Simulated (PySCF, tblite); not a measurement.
# C2H4B3F3O3: geometry, infrared bands and NMR shifts

What infrared bands and NMR shifts should C2H4B3F3O3 (`FC(F)(F)CB1OBOBO1`) show?

Programs: tblite 0.8.0 and PySCF 2.14.0, with density-fitted response routines of our own. Each step states its level of theory. These are calculated values for one molecule in the gas phase, unless marked as measured. Atoms are numbered from 0 throughout.

## 1. The starting structure

15 atoms, charge 0, multiplicity 1; geometry from: force field or distance geometry start.

Bonds of the start (Å): F0–C1 1.36, C1–F2 1.38, C1–F3 1.39, C1–C4 1.50, C4–B5 1.58, B5–O6 1.46, O6–B7 1.48, B7–O8 1.49, O8–B9 1.48, B9–O10 1.45, O10–B5 1.47, C4–H11 1.10, C4–H12 1.11, B7–H13 1.20, B9–H14 1.17.

## 2. Geometry optimisation with GFN2-xTB

Job settings and geometry (Å):

```
{"job": {"kind": "relax", "xc": "GFN2-xTB", "basis": "xTB"}, "charge": 0, "multiplicity": 1}
F     -2.331600     1.508600    -1.262400
C     -2.310100     0.533200    -0.309700
F     -2.270500     1.092200     0.956700
F     -3.484300    -0.204600    -0.419300
C     -1.181800    -0.448000    -0.457500
B      0.247900     0.229600    -0.412000
O      0.689200     0.779800     0.871000
B      2.160800     0.967600     0.806900
O      2.917900    -0.308100     0.710800
B      2.144600    -1.127600    -0.242000
O      1.293100    -0.436100    -1.193500
H     -1.264400    -0.916200    -1.449800
H     -1.238000    -1.228600     0.327700
H      2.513600     1.836300     0.055600
H      2.109100    -2.270200    -0.015800
```

Launch:

```sh
OMP_NUM_THREADS=1 python probes_run.py task.json out
```

One launch serves the whole session: the jobs run in the order shown.

Output:

```text
step      E/eV     max force
  0    -995.61076    4.225
  1    -996.58331    2.677
  2    -997.11933    2.069
  3    -997.28328    1.077
  4    -997.41291    1.183
  5    -997.55581    1.257
  6    -997.72207    1.477
  7    -997.89224    1.567
  8    -998.07680    1.340
  9    -998.27233    1.212
 10    -998.40198    1.174
 11    -998.54160    1.074
 12    -998.65976    0.875
 13    -998.75026    0.782
 14    -998.79564    1.048
 15    -998.82301    0.772
 16    -998.85962    0.501
 17    -998.88404    0.292
 18    -998.89665    0.271
 19    -998.90960    0.314
 20    -998.92461    0.338
 21    -998.94181    0.321
 22    -998.95576    0.256
 23    -998.96473    0.236
 24    -998.97077    0.244
 25    -998.97654    0.226
 26    -998.98346    0.226
 27    -998.99054    0.210
 28    -998.99682    0.202
 29    -999.00348    0.199
 30    -999.01274    0.247
 31    -999.02515    0.317
 32    -999.03924    0.313
 33    -999.05119    0.282
 34    -999.06041    0.218
 35    -999.06628    0.251
 36    -999.06997    0.184
 37    -999.07244    0.128
 38    -999.07428    0.109
 39    -999.07650    0.115
 40    -999.07835    0.131
 41    -999.07976    0.098
 42    -999.08078    0.074
 43    -999.08153    0.077
 44    -999.08211    0.064
 45    -999.08265    0.049
 46    -999.08314    0.052
 47    -999.08356    0.051
 48    -999.08402    0.060
 49    -999.08460    0.064
 50    -999.08527    0.061
 51    -999.08587    0.055
 52    -999.08633    0.057
 53    -999.08676    0.061
 54    -999.08733    0.077
 55    -999.08804    0.070
 56    -999.08874    0.057
 57    -999.08925    0.057
 58    -999.08956    0.044
 59    -999.08974    0.029
 60    -999.08986    0.029
 61    -999.08994    0.028
 62    -999.09002    0.025
 63    -999.09011    0.026
 64    -999.09020    0.030
 65    -999.09028    0.027
 66    -999.09035    0.022
 67    -999.09042    0.023
 68    -999.09048    0.018
 69    -999.09051    0.011
 70    -999.09053    0.013
 71    -999.09056    0.015
 72    -999.09061    0.022
 73    -999.09070    0.028
 74    -999.09081    0.032
 75    -999.09094    0.028
 76    -999.09103    0.021
 77    -999.09110    0.018
 78    -999.09115    0.017
 79    -999.09120    0.016
 80    -999.09126    0.016
 81    -999.09130    0.012
 82    -999.09132    0.011
 83    -999.09133    0.010
```

Relaxation path: (not every step is listed)

```csv
step,energy from step 0 (eV),largest force (eV/Å)
0,0.0000,4.2251
1,-0.9725,2.6768
2,-1.5086,2.0692
3,-1.6725,1.0774
4,-1.8021,1.1833
5,-1.9450,1.2566
6,-2.1113,1.4774
7,-2.2815,1.5668
8,-2.4660,1.3397
15,-3.2122,0.7718
22,-3.3450,0.2557
29,-3.3927,0.1992
36,-3.4592,0.1838
43,-3.4708,0.0767
50,-3.4745,0.0612
57,-3.4785,0.0569
64,-3.4794,0.0297
71,-3.4798,0.0154
78,-3.4804,0.0171
79,-3.4804,0.0162
80,-3.4805,0.0157
81,-3.4805,0.0118
82,-3.4806,0.0110
83,-3.4806,0.0098
```

Distances of close pairs at the start and the end, largest changes first:

```csv
bond,before (Å),after (Å),change (Å)
B7–O8,1.487,1.359,-0.128
O6–B7,1.485,1.363,-0.122
O8–B9,1.476,1.357,-0.118
B5–O6,1.464,1.355,-0.109
B5–O10,1.465,1.361,-0.104
B9–O10,1.452,1.364,-0.088
C1–F2,1.385,1.340,-0.045
C1–F3,1.391,1.349,-0.042
```

The next job starts from the end point, and lists it.

## 3. Vibrational analysis with GFN2-xTB

Job settings and geometry (Å):

```
{"job": {"kind": "ir", "xc": "GFN2-xTB", "basis": "xTB"}, "charge": 0, "multiplicity": 1}
F     -1.890974     1.646372    -1.073135
C     -2.230009     0.638470    -0.256984
F     -2.168007     1.112086     0.995095
F     -3.536633     0.400529    -0.493567
C     -1.386679    -0.595725    -0.463655
B      0.179538    -0.346801    -0.201262
O      0.632437     0.860847     0.215349
B      1.962474     1.062351     0.435388
O      2.831430     0.037674     0.232295
B      2.388486    -1.176168    -0.182970
O      1.055855    -1.369157    -0.401896
H     -1.553075    -0.941629    -1.485067
H     -1.769994    -1.369400     0.203828
H      2.343586     2.105332     0.795417
H      3.137153    -2.056790    -0.352060
```

Output:

```text
mode    cm-1     km/mol
  1      15.9      2.00
  2      52.7      0.39
  3      82.3      1.24
  4     123.1      0.56
  5     227.8      0.01
  6     244.5      0.38
  7     283.8      1.22
  8     318.4      1.19
  9     330.7      0.32
 10     453.1     17.84
 11     470.7     10.16
 12     524.0     31.31
 13     527.0     36.81
 14     536.0      7.20
 15     596.8     15.57
 16     719.5      7.91
 17     774.1    218.60
 18     789.9      0.50
 19     807.7      0.01
 20     821.4     34.46
 21     833.1     11.12
 22     944.3      3.91
 23     988.3     52.94
 24     995.3    244.94
 25    1005.4      4.56
 26    1028.9    214.88
 27    1047.0      8.76
 28    1113.7     28.27
 29    1171.1     54.75
 30    1174.1    154.28
 31    1194.8    179.23
 32    1255.1     73.31
 33    1273.1   1115.21
 34    1297.9    723.50
 35    1420.9     20.78
 36    2663.5    123.22
 37    2672.3     98.46
 38    2993.5      2.52
 39    3004.3      1.68
```

Hardware: 1 thread of Arm Neoverse V2, shared host.

The strongest bands and the atoms that carry them (share of the mass-weighted mode):

```csv
cm⁻¹,km/mol,atoms
774,218.6,"H13 27 %, B7 23 %, H14 21 %, B9 18 %"
995,244.9,"C1 29 %, H12 25 %, H11 21 %, F0 10 %"
1029,214.9,"C1 47 %, F3 14 %, H13 14 %"
1174,154.3,"C1 43 %, H11 24 %, H12 22 %"
1195,179.2,C1 50 %
1273,1115.2,"B5 22 %, O6 15 %, B7 15 %, O10 15 %"
1298,723.5,"B5 30 %, O8 14 %, B9 13 %, O6 10 %"
2664,123.2,H14 91 %
```

## 4. NMR shieldings: PBE0/pcSseg-1

Settings changed since step 3:

```diff
@@ -1,2 +1,2 @@
-{"job": {"kind": "ir", "xc": "GFN2-xTB", "basis": "xTB"}, "charge": 0, "multiplicity": 1}
+{"job": {"kind": "nmr", "xc": "PBE0", "basis": "pcSseg-1"}, "charge": 0, "multiplicity": 1}
 F     -1.890974     1.646372    -1.073135
```

Level: GIAO PBE0/pcSseg-1 NMR shielding, non-relativistic, gas phase.

Output:

```text
coarse grid: 14432 points
cycle   1  E = -677.5321354802  dE =  2.041e+00  |g| = 1.276e+00  |ddm| = 3.502e+00
cycle   2  E = -677.2602889301  dE =  2.718e-01  |g| = 1.835e+00  |ddm| = 1.621e+00
cycle   3  E = -677.8060996222  dE = -5.458e-01  |g| = 8.084e-02  |ddm| = 1.024e+00
cycle   4  E = -677.8070738621  dE = -9.742e-04  |g| = 4.462e-02  |ddm| = 8.051e-02
cycle   5  E = -677.8075059478  dE = -4.321e-04  |g| = 7.925e-03  |ddm| = 3.205e-02
cycle   6  E = -677.8075144830  dE = -8.535e-06  |g| = 3.633e-03  |ddm| = 6.275e-03
cycle   7  E = -677.8075167600  dE = -2.277e-06  |g| = 5.814e-04  |ddm| = 2.329e-03
final grid: 145968 points
cycle   8  E = -677.9176368838  dE = -8.100e-05  |g| = 1.083e-02  |ddm| = 2.691e-02
cycle   9  E = -677.9176189156  dE =  1.797e-05  |g| = 1.523e-02  |ddm| = 1.347e-02
cycle  10  E = -677.9176579805  dE = -3.906e-05  |g| = 5.842e-04  |ddm| = 7.917e-03
cycle  11  E = -677.9176580497  dE = -6.926e-08  |g| = 2.052e-04  |ddm| = 6.374e-04
cycle  12  E = -677.9176580572  dE = -7.446e-09  |g| = 7.064e-05  |ddm| = 1.587e-04
cycle  13  E = -677.9176580581  dE = -9.240e-10  |g| = 2.539e-05  |ddm| = 5.894e-05
converged SCF energy = -677.9176580581

GIAO shielding tensors (ppm)
atom      isotropic    diamagn.    paramagn.     s11        s22        s33       span
  0 F      250.007     475.472    -225.466    165.904    248.589    335.528    169.625
  1 C       50.864     242.724    -191.860     45.156     51.401     56.036     10.880
  2 F      249.621     475.968    -226.347    165.132    249.055    334.677    169.544
  3 F      239.708     469.103    -229.395    150.038    229.149    339.936    189.898
  4 C      159.111     258.475     -99.365    141.851    148.717    186.763     44.911
  5 B       71.294     194.822    -123.527     48.097     72.749     93.036     44.938
  6 O      115.297     397.477    -282.180    -69.495     83.942    331.444    400.939
  7 B       74.350     196.071    -121.721     56.801     69.969     96.280     39.480
  8 O      116.265     392.862    -276.597    -77.804     89.026    337.571    415.375
  9 B       74.394     195.148    -120.754     56.870     70.182     96.132     39.262
 10 O      117.925     395.937    -278.012    -69.323     92.211    330.888    400.211
 11 H       29.679      30.520      -0.840     25.491     29.211     34.336      8.845
 12 H       29.679      30.954      -1.275     25.558     29.136     34.343      8.785
 13 H       27.120      29.581      -2.461     23.503     26.854     31.003      7.499
 14 H       27.165      28.657      -1.493     23.633     26.535     31.327      7.694
```

Wall time 32 s (1 thread of Arm Neoverse V2, shared host); peak memory 0.91 GiB.

The references, computed at this level on geometries of the same kind, shield at (ppm): ¹H TMS 31.72, ¹³C TMS 186.9, ¹⁹F CFCl3 170.9, ¹⁷O H2O 336.1, ¹¹B BF3·OEt2 100.1. Their shielding less the atom's gives the shift. The references are single molecules in the gas phase, so shifts against H2O, NH3, PH3, H3PO4 or CFCl3 are not on the usual liquid scales and can be off by tens of ppm. Atoms listed in one row are averaged.

```csv
atoms,environment,σ (ppm),δ (ppm),δ scaled to CDCl3
C1,CF3 carbon,50.9,136.1,130.9
C4,sp3 CH2 bonded to B,159.1,27.8,25.2
"H13, H14","hydrogen on a boron bonded to 2 O, in a 6-membered ring",27.14,4.57,–
"H11, H12",hydrogen on an sp3 CH2 bonded to B,29.68,2.04,2.03
"F0, F2, F3",fluorine of a CF3 group,246.4,-75.5,–
B5,"boron bonded to C, 2 O, in a 6-membered ring",71.3,28.8,–
"B7, B9","boron bonded to 2 O, H, in a 6-membered ring",74.4,25.7,–
O8,"oxygen bonded to 2 B, in a 6-membered ring",116.3,219.8,–
"O6, O10","oxygen bonded to 2 B, in a 6-membered ring",116.6,219.5,–
```

The scaled column applies a straight-line fit of computed shieldings to shifts measured in CDCl3, and one for carbons that bear F (root-mean-square error 0.16 ppm for H, 1.9 ppm for C).

The run also stored atomic charges by several schemes (e):

```csv
atoms,Mulliken,IAO,Hirshfeld,ESP fit
"F0, F2, F3",-0.27,-0.29,-0.10,-0.22
C1,0.77,0.82,0.26,0.69
C4,-0.54,-0.48,-0.17,-0.83
B5,0.68,0.54,0.29,1.15
"O6, O10",-0.47,-0.42,-0.21,-0.78
"B7, B9",0.51,0.42,0.26,0.91
O8,-0.47,-0.42,-0.21,-0.75
```

Mayer bond orders: F0–C1 0.99, C1–F2 1.00, C1–F3 0.99, C1–C4 1.06, C4–B5 0.92, B5–O6 1.11, O6–B7 1.08, B7–O8 1.09, O8–B9 1.10, B9–O10 1.08, O10–B5 1.11.

Ring of atoms B5, O6, B7, O8, B9, O10: NICS(0) -1.4, NICS(1) -2.5, NICS(1)zz -2.3 ppm (means of both faces).

## 5. Results

```
                                                                    quantity                   value
                                   strongest single infrared mode (GFN2-xTB)  1273 cm⁻¹, 1115 km/mol
                                                zero-point energy (GFN2-xTB)           52.6 kcal/mol
                                      ¹³C shifts against TMS (PBE0/pcSseg-1)         136.1, 27.8 ppm
      ¹H shifts against TMS (PBE0/pcSseg-1, means over atoms taken as alike)          4.57, 2.04 ppm
   ¹⁹F shifts against CFCl3 (PBE0/pcSseg-1, means over atoms taken as alike)               -75.5 ppm
¹¹B shifts against BF3·OEt2 (PBE0/pcSseg-1, means over atoms taken as alike)          28.8, 25.7 ppm
     ¹⁷O shifts against H2O (PBE0/pcSseg-1, means over atoms taken as alike)        219.8, 219.5 ppm
```

Relaxing lowered the energy by 3.481 eV in 83 steps; the close pair that moved most is B7–O8, from 1.487 to 1.359 Å. All 39 modes are real, so the xTB geometry is a minimum. The strongest single mode, at 1273 cm⁻¹, has its largest shares on B5, O6, B7 and O10 (the list is cut at 4 atoms). GFN2-xTB is a fitted tight-binding method: band positions and strengths are rough. Its intensities can rank the bands wrongly.
